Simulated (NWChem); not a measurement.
System: C₂H₆F₂Si; SMILES C[Si](C)(F)F

All runs: NWChem. Medium grid unless said otherwise, to which SCAN and Minnesota functionals are sensitive. Geometry: optimised at PBE0/def2-SVP. Hybrids' shares of exact exchange are those that their runs print; pure functionals count as 0. The functionals differ in more than this share.

```
row                    share of exact exchange  orbital gap (eV)
---------------------  -----------------------  ----------------
PBE/def2-SVP                              0.00              8.06
r2SCAN/def2-SVP                           0.00              9.21
TPSSh/def2-SVP                            0.10              9.38
B3LYP/def2-SVP                            0.20              9.78
Hartree-Fock/def2-SVP                     1.00          withheld
```

### Question
Fit a straight line of the last column on the one before it, predict the withheld value, and compare with the run.

### Answer

1. Means of the 4 shown rows: x = 0.075, y = 9.108. Slope Σ(x − x̄)(y − ȳ)/Σ(x − x̄)² = 0.1617/0.02750 = 5.882; intercept 8.666.
2. The shown rows scatter about the line by 0.413 (root mean square); the largest residual is -0.61, at PBE/def2-SVP.
3. At x = 1.00 (Hartree-Fock/def2-SVP; beyond the shown range) the line gives 14.55.
4. The run gives 16.72, +2.17 from the line, 5.3 times the scatter.
